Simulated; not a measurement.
# C: one candidate of a structure search, part 3 of 3

Where does this trial cell of C go when cell and atoms are let free?

DFT PBE, scalar-relativistic, plane waves, PAW. The steps go on from the part before.

## 5. Spin check on a coarse mesh

input.yaml

```yaml
crystal:
  lattice:
    - [1.8818884948, 0.0, 0.0]
    - [0.0, 1.8818884948, 0.0]
    - [0.0, 0.0, 1.5999422656]
  atoms:
    - { symbol: C, position: [0.5, 0.5, 0.5], spin: 1.0 }
basis:
  ecutwfc: 420
kpoints:
  mp_grid: { grid: [8, 8, 10] }
hamiltonian:
  xc: pbe
scf:
  occupations: { method: gaussian, width: 0.1 }
  lower_state_search: "off"
output:
  forces: true
  stress: true
  eigenvalues: true
  populations: true
magnetization:
  spin_polarized: true
```

Started as:

```console
$ dft run input.yaml --threads 1 --pin off --max-ram 2560MiB --backend cpu --events-out ev --progress --plain --runs-dir out
```

The log of the run, cut to the lines that bear on the results:

```text
[...]
SCF converged after 13 iterations
Magnetization: 0.0000 μB (2.0000 up, 2.0000 down)
Absolute magnetization: 0.0000 μB (∫|ρ↑−ρ↓|, with the PAW one-centre terms)
Spin contamination: 0.0000 ħ² per cell (⟨S²⟩ above its minimum at these occupations)
Per-site moments (μB) at R_I (Å): [(5.114936142737018e-9, 0.65997618456)]
Free energy (F): -248.191962 eV
[...]
E sigma→0 (E₀):  -248.191647 eV
[...]
        0.008637       0.000000       0.000000
        0.000000       0.008637       0.000000
        0.000000       0.000000       0.092428
  P = ⅓ Tr σ = 0.0366 GPa (0.366 kbar)
--- Band table (eV; the first three rows and the last of 180) ---
  k-point 0 ↑: bands = ["-7.8270", "20.2106", "20.2106", "30.0732", "35.8798", "37.1099", "52.2312"]
[...]
--- Löwdin populations: 1 site ---
  site symbol       q [e]    m [muB]
     0      C      3.9838     0.0000
  spilling = 0.004060 (of n_electrons = 4.000000)
```

It took 3.6 s on 1 thread of Intel Xeon at 2.50GHz (Skylake/Cascade Lake), shared host; peak memory 0.26 GiB.

By site:

```tsv
atom	Löwdin electrons
C1	3.98
```

The same cell is solved with trial moments on C. The largest site moment that stays is 0.00 μB and the cell's total 0.00 μB. The workflow keeps spin only above 0.25 μB on a site, so the next run goes without spin.

## 6. Full relaxation

The end of the coarse run is made exact in the group found at a tolerance of 0.06 Å and reduced to its primitive cell.

input.yaml

```yaml
crystal:
  lattice:
    - [1.8818884948, 0.0, 0.0]
    - [0.0, 1.8818884948, 0.0]
    - [0.0, 0.0, 1.5999422656]
  atoms:
    - { symbol: C, position: [0.5, 0.5, 0.5] }
basis:
  ecutwfc: 420
kpoints:
  mp_grid: { grid: [28, 28, 34] }
hamiltonian:
  xc: pbe
scf:
  occupations: { method: gaussian, width: 0.1 }
output:
  forces: true
  stress: true
  eigenvalues: true
relax:
  adjacent_minimum: "off"
  f_tol: 0.01
  max_steps: 80
  cell: { stress_tol: 0.05 }
```

Started as:

```console
$ dft run input.yaml --threads 1 --pin off --max-ram 2560MiB --backend cpu --events-out ev --progress --plain --runs-dir out
```

The log of the run, cut to the lines that bear on the results:

```text
Warning: RAYON_NUM_THREADS=1 ignored (pool sized by the plan → 1); use --threads N
[...]
[... 3 set-up lines as earlier in the session ...]
[...]
Crystal: 1 atoms, lattice volume = 5.666 Å³
Basis set: ecut = 420 eV, 105 PW (Γ), exchange–correlation on 30×30×24 points (8 copies of the dense FFT grid, shifted against one another)
[...]
--- Relaxed structure (6 steps of the walk, 6 accepted, 2 SCFs on fresh bases) ---
  F+E_penalty+E_count = -248.17467117 eV   max|allowed force component| = 0.000e0 eV/Å   (the final SCF, on the basis selected at the relaxed cell)
  cell:  # Å, volume = 5.6636 Å³
    - [1.8732251769535084, 2.3824198577876625e-36, 0.0]
    - [2.3824198577876625e-36, 1.8732251769535084, 0.0]
    - [0.0, 0.0, 1.6140461909519013]
  atoms:
    - { symbol: C, position: [0.49999999999999994, 0.49999999999999994, 0.49999999999999994] }
```

Run time: 2.6 min. Hardware: 1 thread of Intel Xeon at 2.50GHz (Skylake/Cascade Lake), shared host; peak memory 0.47 GiB.

The steps of the relaxation:

```
step  E - E(step 1) (eV/cell)  largest force component (eV/Å)  pressure (GPa)  volume (Å³)
   1                   0.0000                          0.0000            1.03         5.67
   2                  -0.0007                          0.0000            0.64         5.67
   3                  -0.0012                          0.0000            0.15         5.66
   4                  -0.0012                          0.0000            0.04         5.66
   5                  -0.0012                          0.0000           -0.02         5.66
   6                  -0.0013                          0.0000            0.01         5.66
   7                  -0.0013                          0.0000            0.01         5.66
   8                  -0.0013                          0.0000            0.00         5.66
```

Step 1 is the start. Steps 6, 8 each repeat the geometry before them on a plane-wave basis chosen anew, so the energy can jump there without any move.

|  | before | after | change |
| --- | --- | --- | --- |
| a (Å) | 1.882 | 1.873 | -0.5 % |
| b (Å) | 1.882 | 1.873 | -0.5 % |
| c (Å) | 1.600 | 1.614 | +0.9 % |
| volume (Å³/atom) | 5.67 | 5.66 | 0.0 % |
| shortest distance (Å) | 1.600 | 1.614 | +0.9 % |
| space group (0.01 Å) | P4/mmm | P4/mmm | same |

Forces and stress were held to the start's 16 operations: a distortion of lower symmetry was not tested.

## 7. Variant: occupations.width 0.025

input.yaml

```yaml
crystal:
  lattice:
    - [1.873225177, 0.0, 0.0]
    - [0.0, 1.873225177, 0.0]
    - [0.0, 0.0, 1.614046191]
  atoms:
    - { symbol: C, position: [0.5, 0.5, 0.5] }
basis:
  ecutwfc: 420
kpoints:
  mp_grid: { grid: [28, 28, 34] }
hamiltonian:
  xc: pbe
scf:
  occupations: { method: gaussian, width: 0.025 }
output:
  forces: true
  eigenvalues: true
  stress: true
```

Started as:

```console
$ dft run input.yaml --threads 1 --pin off --max-ram 2560MiB --backend cpu --events-out ev --progress --plain --runs-dir out
```

The log of the run, cut to the lines that bear on the results:

```text
Warning: RAYON_NUM_THREADS=1 ignored (pool sized by the plan → 1); use --threads N
[...]
[... 3 set-up lines as earlier in the session ...]
[...]
Crystal: 1 atoms, lattice volume = 5.664 Å³
Basis set: ecut = 420 eV, 105 PW (Γ), exchange–correlation on 30×30×24 points (8 copies of the dense FFT grid, shifted against one another)
[...]
Entropy (-TS):   -0.000044 eV (-0.044 meV/atom)
Fermi energy:    14.264257 eV
[...]
--- Forces (eV/Å), atoms counted from 1 ---
  atom   1  C      0.00000000     0.00000000     0.00000000
[...]
--- Stress (GPa, compression-positive) ---
       -0.213666       0.000000       0.000000
        0.000000      -0.213666       0.000000
        0.000000       0.000000       0.240073
  P = ⅓ Tr σ = -0.0624 GPa (-0.624 kbar)
--- Band table (eV; the first three rows and the last of 2160) ---
  k-point 0: bands = ["-7.8002", "20.4934", "20.4934", "29.5022", "36.1816", "37.5050"]
[...]
```

It took 18 s on 1 thread of Intel Xeon at 2.50GHz (Skylake/Cascade Lake), shared host; peak memory 0.43 GiB.

```tsv
run	ending	energy change	pressure (GPa)	gap (eV)	force (eV/Å)	cycles	time
step 6	converged	0	0.0	0.00	0.00	-	2.6 min
variant	converged	0.0 meV/atom (σ→0)	-0.1	0.00	0.00	6	18 s
```

Changing the smearing leaves the energy as it was (0.0 meV/atom).

## 8. Summary of results

The summary covers parts 1 to 3. Changes of volume or cell count from the first structure of part 1.

| quantity | value |
| --- | --- |
| symmetry at the end (tolerance 0.05 Å) | space group P4/mmm (No. 123) |
| conventional cell | a = 1.873 Å, b = 1.873 Å, c = 1.614 Å, α = 90.00°, β = 90.00°, γ = 90.00° |
| volume | 5.66 Å³/atom |
| energy over the standard state | +2.77 eV/atom |
| gap on the mesh | none (metal) |

In words: The space group P4/mmm (No. 123) is kept, and the volume per atom shrinks by 6.7 % from the first guess. It lies above the element's standard state, so it is metastable at best. No finished test with a distortion of lower symmetry is shown, so the end may be a saddle point. Other magnetic orders were not searched.
